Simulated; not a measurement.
# Ytterbium, simple cubic under RPBE: from relaxation to bulk modulus, part 2 of 2

The plan for ytterbium in the simple cubic structure: relax it, solve it on a dense k-mesh, then scale the cell to 7 volumes from 88 to 112 % of the relaxed one and try a fit of the equation of state. Spin polarisation is left out. The k-meshes are 9×9×9 for the relaxation; 15×15×15 for the dense run; 10×10×10 for the volumes.

DFT, RPBE, plane waves (420 eV) with PAW, scalar-relativistic. Earlier steps stand in the parts before.

## Step 7: Equation of state: 100 %

input.yaml

```yaml
crystal:
  lattice:
    - [3.5177299869, 0.0, 0.0]
    - [0.0, 3.5177299869, 0.0]
    - [0.0, 0.0, 3.5177299869]
  atoms:
    - { symbol: Yb, position: [0.0, 0.0, 0.0] }
hamiltonian:
  xc: rpbe
  pseudopotentials:
    kind: paw
    paw:
      Yb: "pseudopotentials/Yb.paw"
basis:
  ecutwfc: 420
  fft_grid_basis: typed
kpoints:
  mp_grid: { grid: [10, 10, 10], shift: [0, 0, 0] }
magnetization:
  spin_polarized: false
scf:
  occupations: { method: fermi_dirac, width: 0.1 }
  lower_state_search: "off"
output:
  stress: true
  write_density: true
  write_potential: true
  elf: true
  volumetric_format: npy
```

What it wrote, shortened:

```text
Warning: RAYON_NUM_THREADS=2 ignored (pool sized by the plan → 2); use --threads N
[...]
Pseudopotentials: kind: paw
Pseudopotential: Yb, paw, valence charge 24, recommended cutoff 420 eV (normal), <dir>
Functional definition: RPBE
[...]
Crystal: 1 atoms, lattice volume = 43.530 Å³
Basis set: ecut = 420 eV, 847 PW (Γ)
Bands: 16, of which v1, the nominal top of the filled ones, is band 12 counted from 1 (11 counted from 0)
Symmetry: 48 space group operations
Space group: Pm-3m (ITA 221), of the structure as read, at distance tolerance 3.5e-5 Å
k-points: 56 of 1000
[...]
SCF iter   1: F=—  HF=-13806.765980 eV  |F-HF|=—  |Δ(HF+E_count)|=         —  Δρ=1.53e-2  dr2=8.84e-2  ethr=1.77e-3  ⟨swp⟩=5.2  Hψ=4249  notcnv=0
[...]
SCF iter   8: F=-13806.739448 eV  HF=-13806.739448 eV  |F-HF|=4.14e-9  |Δ(HF+E_count)|=   5.54e-8  Δρ=3.94e-6  dr2=6.72e-9  ethr=4.17e-10  ⟨swp⟩=11.0  Hψ=7289  notcnv=0
[...]
SCF converged after 8 iterations
Free energy (F): -13806.739448 eV
[...]
E sigma→0 (E₀):  -13806.699033 eV
Entropy (-TS):   -0.080830 eV (-80.830 meV/atom)
Fermi energy:    8.437467 eV
[...]
--- Stress (GPa, compression-positive) ---
       -0.061367      -0.000000      -0.000000
       -0.000000      -0.061367       0.000000
        0.000000       0.000000      -0.061367
  P = ⅓ Tr σ = -0.0614 GPa (-0.614 kbar)
--- Band table (eV; the first three rows and the last of 56) ---
  k-point 0: bands = ["-43.4981", "-15.7652", "-15.7652", "-15.7652", "3.8995", "7.9061", "7.9061", "7.9061", "7.9238", "7.9238", "7.9238", "7.9716", "9.2655", "9.2655", "14.5417", "14.5417"]
[...]
```

It took 1.1 s on 2 threads of an x86-64 CPU, shared host; peak memory 0.45 GiB.

Density in a lattice plane of the grid's cell (edges 3.52 and 3.52 Å, at 0.000 of the third edge), which holds Yb.

Ten even steps from '0' (0.05 e/Å³) to '9' (41.34 e/Å³):
```
875310000000000000001357
543200000000000000000234
221100000000000000000112
000000000000000000000000
000000000000000000000000
000000000000000000000000
000000000000000000000000
000000000000000000000000
000000000000000000000000
000000000000000000000000
000000000000000000000000
000000000000000000000000
000000000000000000000000
000000000000000000000000
000000000000000000000000
000000000000000000000000
221100000000000000000112
543200000000000000000234
875310000000000000001357
986310000000000000001368
```
Columns run along the first of these edges and rows up along the second, over one cell in 24 and 20 even steps from the bottom left corner. Atoms in the plane (fractional): Yb at (0.00, 0.00).

ELF in the same plane.

Ten even steps from ' ' (0.07) to '@' (0.80):
```
%%@@@@@@@@%%++--                  --++%%@@@@@@@@
@@@@@@@@@@##==::                  ::==##@@@@@@@@
@@@@@@%%##++--..        ..        ..--++##%%@@@@
%%%%####++--::        ..::..        ::--++####%%
**++++==--..        ..::--::..        ..--==++++
--::::....        ..::------::..        ....::::
                ..::--======--::..              
            ....::--==++++++==--::....          
        ....::----==++++++++++==----::....      
      ....::----====++++++++++====----::....    
        ....::----==++++++++++==----::....      
            ....::--==++++++==--::....          
                ..::--======--::..              
--::::....        ..::------::..        ....::::
**++++==--..        ..::--::..        ..--==++++
%%%%####++--::        ..::..        ::--++####%%
@@@@@@%%##++--..        ..        ..--++##%%@@@@
@@@@@@@@@@##==::                  ::==##@@@@@@@@
%%@@@@@@@@%%++--                  --++%%@@@@@@@@
##%%@@@@@@%%**--..              ..--**%%@@@@@@%%
```
Columns run along the first of these edges and rows up along the second, over one cell in 24 and 20 even steps from the bottom left corner. Atoms in the plane (fractional): Yb at (0.00, 0.00).

Both are smooth fields of the valence electrons: close to the nuclei they are not physical.

Maxima of ELF outside the ion cores: 0.49 between the atoms, 2.6 Å from Yb.

## Step 8: Equation of state: 104 %

input.yaml: that of step 7 with these lines changed.

```diff
@@ -2,5 +2,5 @@
   lattice:
-    - [3.5177299869, 0.0, 0.0]
-    - [0.0, 3.5177299869, 0.0]
-    - [0.0, 0.0, 3.5177299869]
+    - [3.5640212163, 0.0, 0.0]
+    - [0.0, 3.5640212163, 0.0]
+    - [0.0, 0.0, 3.5640212163]
   atoms:
@@ -25,5 +25 @@
   stress: true
-  write_density: true
-  write_potential: true
-  elf: true
-  volumetric_format: npy
```

What it wrote, shortened:

```text
Warning: RAYON_NUM_THREADS=2 ignored (pool sized by the plan → 2); use --threads N
[...]
Pseudopotentials: kind: paw
Pseudopotential: Yb, paw, valence charge 24, recommended cutoff 420 eV (normal), <dir>
Functional definition: RPBE
[...]
Crystal: 1 atoms, lattice volume = 45.271 Å³
Basis set: ecut = 420 eV, 895 PW (Γ)
Bands: 16, of which v1, the nominal top of the filled ones, is band 12 counted from 1 (11 counted from 0)
Symmetry: 48 space group operations
Space group: Pm-3m (ITA 221), of the structure as read, at distance tolerance 3.6e-5 Å
k-points: 56 of 1000
[...]
SCF iter   1: F=—  HF=-13806.763640 eV  |F-HF|=—  |Δ(HF+E_count)|=         —  Δρ=1.46e-2  dr2=8.37e-2  ethr=1.77e-3  ⟨swp⟩=5.4  Hψ=4267  notcnv=0
[...]
SCF iter   8: F=-13806.736803 eV  HF=-13806.736803 eV  |F-HF|=3.60e-9  |Δ(HF+E_count)|=   3.98e-8  Δρ=4.89e-6  dr2=1.04e-8  ethr=4.17e-10  ⟨swp⟩=5.7  Hψ=3796  notcnv=0
[...]
SCF converged after 8 iterations
Free energy (F): -13806.736803 eV
[...]
E sigma→0 (E₀):  -13806.695658 eV
Entropy (-TS):   -0.082289 eV (-82.289 meV/atom)
Fermi energy:    8.044270 eV
[...]
--- Stress (GPa, compression-positive) ---
       -0.415078       0.000000      -0.000000
        0.000000      -0.415078       0.000000
        0.000000       0.000000      -0.415078
  P = ⅓ Tr σ = -0.4151 GPa (-4.151 kbar)
```

Run time: 0.76 s. Hardware: 2 threads of an x86-64 CPU, shared host; peak memory 0.45 GiB.

## Step 9: Equation of state: 108 %

input.yaml: that of step 8 with these lines changed.

```diff
@@ -2,5 +2,5 @@
   lattice:
-    - [3.5640212163, 0.0, 0.0]
-    - [0.0, 3.5640212163, 0.0]
-    - [0.0, 0.0, 3.5640212163]
+    - [3.6091401987, 0.0, 0.0]
+    - [0.0, 3.6091401987, 0.0]
+    - [0.0, 0.0, 3.6091401987]
   atoms:
```

What it wrote, shortened:

```text
Warning: RAYON_NUM_THREADS=2 ignored (pool sized by the plan → 2); use --threads N
[...]
Pseudopotentials: kind: paw
Pseudopotential: Yb, paw, valence charge 24, recommended cutoff 420 eV (normal), <dir>
Functional definition: RPBE
[...]
Crystal: 1 atoms, lattice volume = 47.012 Å³
Basis set: ecut = 420 eV, 925 PW (Γ)
Bands: 16, of which v1, the nominal top of the filled ones, is band 12 counted from 1 (11 counted from 0)
Symmetry: 48 space group operations
Space group: Pm-3m (ITA 221), of the structure as read, at distance tolerance 3.6e-5 Å
k-points: 56 of 1000
[...]
SCF iter   1: F=—  HF=-13806.758248 eV  |F-HF|=—  |Δ(HF+E_count)|=         —  Δρ=1.39e-2  dr2=7.98e-2  ethr=1.77e-3  ⟨swp⟩=5.5  Hψ=4227  notcnv=0
[...]
SCF iter   8: F=-13806.730681 eV  HF=-13806.730681 eV  |F-HF|=1.19e-9  |Δ(HF+E_count)|=   4.07e-8  Δρ=3.83e-6  dr2=5.74e-9  ethr=4.17e-10  ⟨swp⟩=5.7  Hψ=3930  notcnv=0
[...]
SCF converged after 8 iterations
Free energy (F): -13806.730681 eV
[...]
E sigma→0 (E₀):  -13806.688625 eV
Entropy (-TS):   -0.084112 eV (-84.112 meV/atom)
Fermi energy:    7.678723 eV
[...]
--- Stress (GPa, compression-positive) ---
       -0.701384      -0.000000       0.000000
        0.000000      -0.701384       0.000000
        0.000000       0.000000      -0.701384
  P = ⅓ Tr σ = -0.7014 GPa (-7.014 kbar)
```

It took 0.92 s on 2 threads of an x86-64 CPU, shared host; peak memory 0.45 GiB.

## Step 10: Equation of state: 112 %

input.yaml: that of step 9 with these lines changed.

```diff
@@ -2,5 +2,5 @@
   lattice:
-    - [3.6091401987, 0.0, 0.0]
-    - [0.0, 3.6091401987, 0.0]
-    - [0.0, 0.0, 3.6091401987]
+    - [3.6531584418, 0.0, 0.0]
+    - [0.0, 3.6531584418, 0.0]
+    - [0.0, 0.0, 3.6531584418]
   atoms:
@@ -25 +25,5 @@
   stress: true
+  write_density: true
+  write_potential: true
+  elf: true
+  volumetric_format: npy
```

What it wrote, shortened:

```text
Warning: RAYON_NUM_THREADS=2 ignored (pool sized by the plan → 2); use --threads N
[...]
Pseudopotentials: kind: paw
Pseudopotential: Yb, paw, valence charge 24, recommended cutoff 420 eV (normal), <dir>
Functional definition: RPBE
[...]
Crystal: 1 atoms, lattice volume = 48.753 Å³
Basis set: ecut = 420 eV, 949 PW (Γ)
Bands: 16, of which v1, the nominal top of the filled ones, is band 12 counted from 1 (11 counted from 0)
Symmetry: 48 space group operations
Space group: Pm-3m (ITA 221), of the structure as read, at distance tolerance 3.7e-5 Å
k-points: 56 of 1000
[...]
SCF iter   1: F=—  HF=-13806.749542 eV  |F-HF|=—  |Δ(HF+E_count)|=         —  Δρ=1.32e-2  dr2=7.52e-2  ethr=1.77e-3  ⟨swp⟩=5.3  Hψ=4170  notcnv=0
[...]
SCF iter   8: F=-13806.721778 eV  HF=-13806.721778 eV  |F-HF|=4.37e-10  |Δ(HF+E_count)|=   1.43e-8  Δρ=3.30e-6  dr2=4.18e-9  ethr=4.17e-10  ⟨swp⟩=11.1  Hψ=7503  notcnv=0
[...]
SCF converged after 8 iterations
Free energy (F): -13806.721778 eV
[...]
E sigma→0 (E₀):  -13806.678709 eV
Entropy (-TS):   -0.086137 eV (-86.137 meV/atom)
Fermi energy:    7.337793 eV
[...]
--- Stress (GPa, compression-positive) ---
       -0.929484       0.000000       0.000000
        0.000000      -0.929484       0.000000
       -0.000000       0.000000      -0.929484
  P = ⅓ Tr σ = -0.9295 GPa (-9.295 kbar)
--- Band table (eV; the first three rows and the last of 56) ---
  k-point 0: bands = ["-44.6649", "-16.9826", "-16.9826", "-16.9826", "3.0142", "6.8069", "6.8069", "6.8069", "6.8206", "6.8206", "6.8206", "6.8596", "8.2380", "8.2380", "12.9694", "12.9694"]
[...]
```

Wall time 1.1 s (2 threads of an x86-64 CPU, shared host); peak memory 0.45 GiB.

## Step 11: Fitting the volumes

The cell was scaled evenly, with its shape and the fractional positions fixed.

| V (Å³/atom) | E − E₀ (meV/atom) | P from the stress (GPa) | P from the fit (GPa) |
| --- | --- | --- | --- |
| 38.306 | 19.1 | 1.48 | 1.40 |
| 40.047 | 7.2 | 0.88 | 0.81 |
| 41.789 | 1.1 | 0.37 | 0.31 |
| 43.530 | 0.1 | -0.06 | -0.12 |
| 45.271 | 3.5 | -0.42 | -0.48 |
| 47.012 | 10.5 | -0.70 | -0.79 |
| 48.753 | 20.5 | -0.93 | -1.05 |

Fit (Birch-Murnaghan, third order): V₀ = 43.014 Å³/atom, B₀ = 10.2 GPa, B₀′ = 3.0, largest residual 0.08 meV/atom.

The fit is made to E(σ → 0), while the stress belongs to the free energy F; that is one source of the offset between the two pressures.

## Step 12: Summary of results

This closing draws on all 2 parts.

| quantity | value |
| --- | --- |
| space group (spins left aside) | Pm-3m (No. 221) |
| conventional cell | a = 3.518 Å |
| volume | 43.530 Å³/atom |
| shortest distance | 3.518 Å |
| gap on the mesh | none (levels filled in part) |
| relative to fcc | +503 meV/atom |
| V₀, B₀, B₀′ | 43.014 Å³/atom, 10.2 GPa, 3.0 |

From the guessed start the volume shrank by 2.4 % in 4 steps. It lies 503 meV/atom above the element's reference form at the same level (fcc, from a run of its own). Levels at the Fermi energy are filled in part, as in a metal. B₀ comes out at 10.2 GPa, a soft solid. Relaxation kept the symmetry; phonons were not checked.
